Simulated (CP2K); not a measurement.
**PM6 run of C3H7BS (SMILES BC(S)C=C)**

What is the energy difference between two shapes of C3H7BS at PM6? 

The results are computed with CP2K 2026.2.

2 further runs of the same task are left out: 2 set aside as unsound or not needed.

## 1. The system as given

C3H7BS: 12 atoms, total charge 0, spin state singlet. SMILES: `BC(S)C=C`. The shape comes from a force field and isn't a relaxed structure. This is one conformer, not always the lowest.

Bond lengths: B1–C2 1.533 Å, C2–S3 1.790 Å, C2–C4 1.530 Å, C4–C5 1.400 Å, B1–H6 1.213 Å, B1–H7 1.217 Å, C2–H8 1.070 Å, S3–H9 1.437 Å, C4–H10 1.010 Å, C5–H11 1.044 Å, C5–H12 1.076 Å. Some angles: B1–C2–S3 107.8°, B1–C2–C4 111.7°, S3–C2–C4 107.3°, C2–C4–C5 117.0°, B1–C2–H8 110.9°, S3–C2–H8 107.2°, C4–C2–H8 111.7°, C2–B1–H6 123.5°, C2–B1–H7 122.5°, C2–S3–H9 96.2°.

## 2. Energy and gradient at PM6

run.inp reads:

```
&GLOBAL
  PROJECT run
  RUN_TYPE ENERGY_FORCE
  PRINT_LEVEL MEDIUM
&END GLOBAL

&FORCE_EVAL
  METHOD QUICKSTEP
  &DFT
    CHARGE 0
    MULTIPLICITY 1
    &QS
      METHOD PM6
      EPS_DEFAULT 1.0E-10
      &SE
        &COULOMB
          CUTOFF [angstrom] 50
          RC_RANGE [angstrom] 0
        &END COULOMB
        &EXCHANGE
          CUTOFF [angstrom] 50
          RC_RANGE [angstrom] 0
        &END EXCHANGE
      &END SE
    &END QS
    &POISSON
      PERIODIC NONE
      POISSON_SOLVER ANALYTIC
    &END POISSON
    &SCF
      SCF_GUESS ATOMIC
      EPS_SCF 1.0E-07
      MAX_SCF 100
      &DIAGONALIZATION
        ALGORITHM STANDARD
      &END DIAGONALIZATION
      &MIXING
        METHOD DIRECT_P_MIXING
        ALPHA 0.4
      &END MIXING
    &END SCF
    &PRINT
      &MOMENTS
        PERIODIC F
        REFERENCE COM
        MAX_MOMENT 1
      &END MOMENTS
      &MO ON
        ENERGIES T
        OCCUPATION_NUMBERS T
        NDIGITS 6
        &EACH
          QS_SCF 0
        &END EACH
        ADD_LAST NUMERIC
      &END MO
      &HIRSHFELD OFF
      &END HIRSHFELD
    &END PRINT
  &END DFT
  &SUBSYS
    &CELL
      ABC [angstrom] 18.9 19.1 21.6
      PERIODIC NONE
    &END CELL
    &COORD
      B     -0.638700     1.240100     0.570300
      C      0.112700    -0.096000     0.573300
      S      1.530300     0.076900     1.652800
      C      0.642100    -0.451100    -0.817500
      C     -0.270300    -1.009100    -1.720400
      H     -1.137500     1.730200     1.561500
      H     -0.825100     1.883600    -0.445100
      H     -0.498700    -0.877200     0.975000
      H      0.783500     0.172500     2.876800
      H      1.601000    -0.285600    -1.086700
      H      0.069000    -1.256900    -2.676100
      H     -1.291300    -1.182600    -1.429800
    &END COORD
    &TOPOLOGY
      &CENTER_COORDINATES
      &END CENTER_COORDINATES
    &END TOPOLOGY
  &END SUBSYS
  &PRINT
    &FORCES ON
    &END FORCES
  &END PRINT
&END FORCE_EVAL
```

On the command line:

```console
$ OMP_NUM_THREADS=1 cp2k.psmp -i run.inp -o run.out
```

Output:

```text
CP2K| version string:                                       CP2K version 2026.2
[...]
 GLOBAL| Method name                                                        CP2K
[...]
 GLOBAL| Run type                                                   ENERGY_FORCE
[...]
                             - Atoms:                                         12
[...]
                             - Spherical basis functions:                     32
[...]
 Number of electrons:                                                         28
[...]
     1 P_Mix/Diag. 0.40E+00    0.0     0.77663048       -18.1352404120 -1.81E+01
[...]
    27 DIIS/Diag.  0.15E-06    0.0     0.00000004       -25.3847086301 -1.35E-13
  *** SCF run converged in    27 steps ***
  Core-core repulsion energy [eV]:                           1896.73783968542580
  Core Hamiltonian energy [eV]:                             -1061.69176497420813
  Two-electron integral energy [eV]:                        -3051.59825066249732
  Electronic energy [eV]:                                   -2587.49089030545656
  Total energy [eV]:                                         -690.75305062003076
  Atomic reference energy [eV]:                               692.42400249194247
  Heat of formation [kcal/mol]:                                38.53306861998935
[...]
 SE_DIPOLE| Moment [Debye]          1.32310340       0.20525982      -0.51456884
 SE_DIPOLE| Derivative [a.u.]       0.00000000       0.00000000       0.00000000
 ENERGY| Total FORCE_EVAL ( QS ) energy [hartree]            -25.384708630083182
 FORCES| Atomic forces [hartree/bohr]
 FORCES|   Atom     x               y               z               |f|
 FORCES|      1 -1.93927981E-02  3.92476605E-02 -1.82792142E-03   4.38155311E-02
 FORCES|      2  2.99870628E-02 -1.08027899E-02 -3.37753130E-02   4.64402409E-02
 FORCES|      3 -1.44374810E-02  1.05470509E-02  3.76756147E-02   4.17029146E-02
 FORCES|      4 -9.71741483E-02 -2.98653005E-02 -1.28805062E-02   1.02472722E-01
 FORCES|      5  4.67033801E-02  3.27946874E-02  6.10621066E-02   8.35779761E-02
 FORCES|      6  9.10350327E-03 -1.15229313E-02 -8.31654813E-03   1.68765130E-02
 FORCES|      7  6.45349503E-03 -1.24136163E-02  1.12342196E-02   1.79430532E-02
 FORCES|      8 -1.81222043E-02 -1.70432363E-02  3.77323066E-03   2.51619447E-02
 FORCES|      9  2.19124530E-02 -1.93336307E-03 -2.91627779E-02   3.65289078E-02
 FORCES|     10  3.69407468E-02  8.76152941E-03 -5.24745540E-03   3.83264785E-02
 FORCES|     11 -2.19242410E-03 -5.88814713E-03 -1.68452109E-02   1.79788245E-02
 FORCES|     12  2.18414942E-04 -1.88154365E-03 -5.68943850E-03   5.99646747E-03
 FORCES| Sum    -1.02695630E-15 -3.88578059E-16  3.88578059E-16
[...]
```

It took 0.48 s on 1 thread of Arm Neoverse N1, shared host; peak memory 0.14 GiB.

## 3. The distorted shape at the same level

run.inp reads:

```
&FORCE_EVAL
  METHOD QUICKSTEP
  &DFT
    CHARGE 0
    MULTIPLICITY 1
    &QS
      METHOD PM6
      EPS_DEFAULT 1.0E-10
      &SE
        &COULOMB
          CUTOFF [angstrom] 50
          RC_RANGE [angstrom] 0
        &END
        &EXCHANGE
          CUTOFF [angstrom] 50
          RC_RANGE [angstrom] 0
        &END
      &END
    &END
    # no periodic images
    &POISSON
      PERIODIC NONE
      POISSON_SOLVER ANALYTIC
    &END
    &SCF
      SCF_GUESS ATOMIC
      EPS_SCF 1.0E-07
      MAX_SCF 100
      &DIAGONALIZATION
        ALGORITHM STANDARD
      &END
      &MIXING
        METHOD DIRECT_P_MIXING
        ALPHA 0.4
      &END
    &END
    &PRINT
      &MOMENTS
        PERIODIC F
        REFERENCE COM
        MAX_MOMENT 1
      &END
      &MO ON
        ENERGIES T
        OCCUPATION_NUMBERS T
        NDIGITS 6
        &EACH
          QS_SCF 0
        &END
        ADD_LAST NUMERIC
      &END
      &HIRSHFELD OFF
      &END
    &END
  &END
  &SUBSYS
    &CELL
      ABC [angstrom] 18.9 18.9 21.7
      PERIODIC NONE
    &END
    &COORD
      B     -0.677486     1.152892     0.593716
      C      0.122960    -0.108551     0.689922
      S      1.564956     0.135077     1.614185
      C      0.514216    -0.451319    -0.833203
      C     -0.243105    -1.058525    -1.796751
      H     -1.159290     1.619464     1.519532
      H     -0.646440     1.748957    -0.428614
      H     -0.326753    -0.943605     0.881443
      H      0.753425     0.184441     2.906097
      H      1.722546    -0.392916    -1.252187
      H      0.119799    -1.175837    -2.754898
      H     -1.209818    -1.150996    -1.309018
    &END
    &TOPOLOGY
      &CENTER_COORDINATES
      &END
    &END
  &END
  &PRINT
    &FORCES ON
    &END
  &END
&END

&GLOBAL
  PROJECT run
  RUN_TYPE ENERGY_FORCE
  PRINT_LEVEL MEDIUM
&END
```

On the command line:

```console
$ OMP_NUM_THREADS=1 cp2k.psmp -i run.inp > run.out 2>&1
```

Output:

```text
CP2K| version string:                                       CP2K version 2026.2
[...]
 GLOBAL| Method name                                                        CP2K
[...]
 GLOBAL| Run type                                                   ENERGY_FORCE
[...]
                             - Atoms:                                         12
[...]
                             - Spherical basis functions:                     32
[...]
 Number of electrons:                                                         28
[...]
     1 P_Mix/Diag. 0.40E+00    0.0     0.78377884       -18.1439741429 -1.81E+01
[...]
    27 DIIS/Diag.  0.22E-06    0.0     0.00000003       -25.3198013663 -8.53E-14
  *** SCF run converged in    27 steps ***
  Core-core repulsion energy [eV]:                           1896.87177587343012
  Core Hamiltonian energy [eV]:                             -1062.20488320897789
  Two-electron integral energy [eV]:                        -3047.30745362842117
  Electronic energy [eV]:                                   -2585.85861002318870
  Total energy [eV]:                                         -688.98683414975847
  Atomic reference energy [eV]:                               692.42400249194247
  Heat of formation [kcal/mol]:                                79.26299124121725
[...]
 SE_DIPOLE| Moment [Debye]          0.92720819       0.14183027      -0.69346995
 SE_DIPOLE| Derivative [a.u.]       0.00000000       0.00000000       0.00000000
 ENERGY| Total FORCE_EVAL ( QS ) energy [hartree]            -25.319801366285731
 FORCES| Atomic forces [hartree/bohr]
 FORCES|   Atom     x               y               z               |f|
 FORCES|      1 -9.53455089E-04  4.12246626E-02 -1.35068422E-02   4.33914354E-02
 FORCES|      2  4.93491847E-02 -1.20413896E-02 -1.14080795E-01   1.24879001E-01
 FORCES|      3 -1.51484886E-02  1.39293862E-02  7.01273593E-02   7.30845471E-02
 FORCES|      4  7.06971994E-02 -1.16899181E-02 -2.27186940E-02   7.51723835E-02
 FORCES|      5  1.10874794E-02  4.86315627E-02  8.71565385E-02   1.00420234E-01
 FORCES|      6 -1.44544121E-02  7.30401803E-03  2.00327379E-02   2.57602270E-02
 FORCES|      7 -4.79366791E-03  8.63702311E-04 -2.25783289E-03   5.36870963E-03
 FORCES|      8 -4.81226086E-02 -6.71299769E-02  3.39827665E-02   8.93143195E-02
 FORCES|      9  3.92397757E-02 -8.28538391E-04 -4.67680126E-02   6.10548399E-02
 FORCES|     10 -6.33559926E-02  8.57232011E-03  3.67446723E-02   7.37403377E-02
 FORCES|     11 -6.01451423E-03 -1.17637548E-02 -1.90739195E-02   2.32029031E-02
 FORCES|     12 -1.75305000E-02 -1.70720743E-02 -2.96379787E-02   3.84341506E-02
 FORCES| Sum     7.21644966E-16  6.07153217E-16  2.22044605E-16
[...]
```

Wall time 0.5 s (1 thread of Arm Neoverse N1, shared host); peak memory 0.14 GiB.

## 4. Results

At PM6:

| quantity | value |
| --- | --- |
| first shape: total energy | -25.38471 Eh |
| first shape: dipole moment | 1.43 D |
| first shape: HOMO energy | -9.07 eV |
| first shape: heat of formation at this unrelaxed shape | 38.5 kcal/mol |
| first shape: largest force on an atom | 5.269 eV/Å |
| distorted shape: total energy | -25.31980 Eh |
| distorted shape: dipole moment | 1.17 D |
| distorted shape: HOMO energy | -9.08 eV |
| distorted shape: heat of formation at this unrelaxed shape | 79.3 kcal/mol |
| distorted shape: largest force on an atom | 6.422 eV/Å |
| energy change with the atoms displaced | 1.766 eV |

**Reading.** With the atoms displaced the energy rises by 1.77 eV (41 kcal/mol). The first shape isn't relaxed at this level, so the change isn't measured from a minimum. The largest force (first shape) is 5.27 eV/Å: the shape isn't a stationary point for this species at this level.
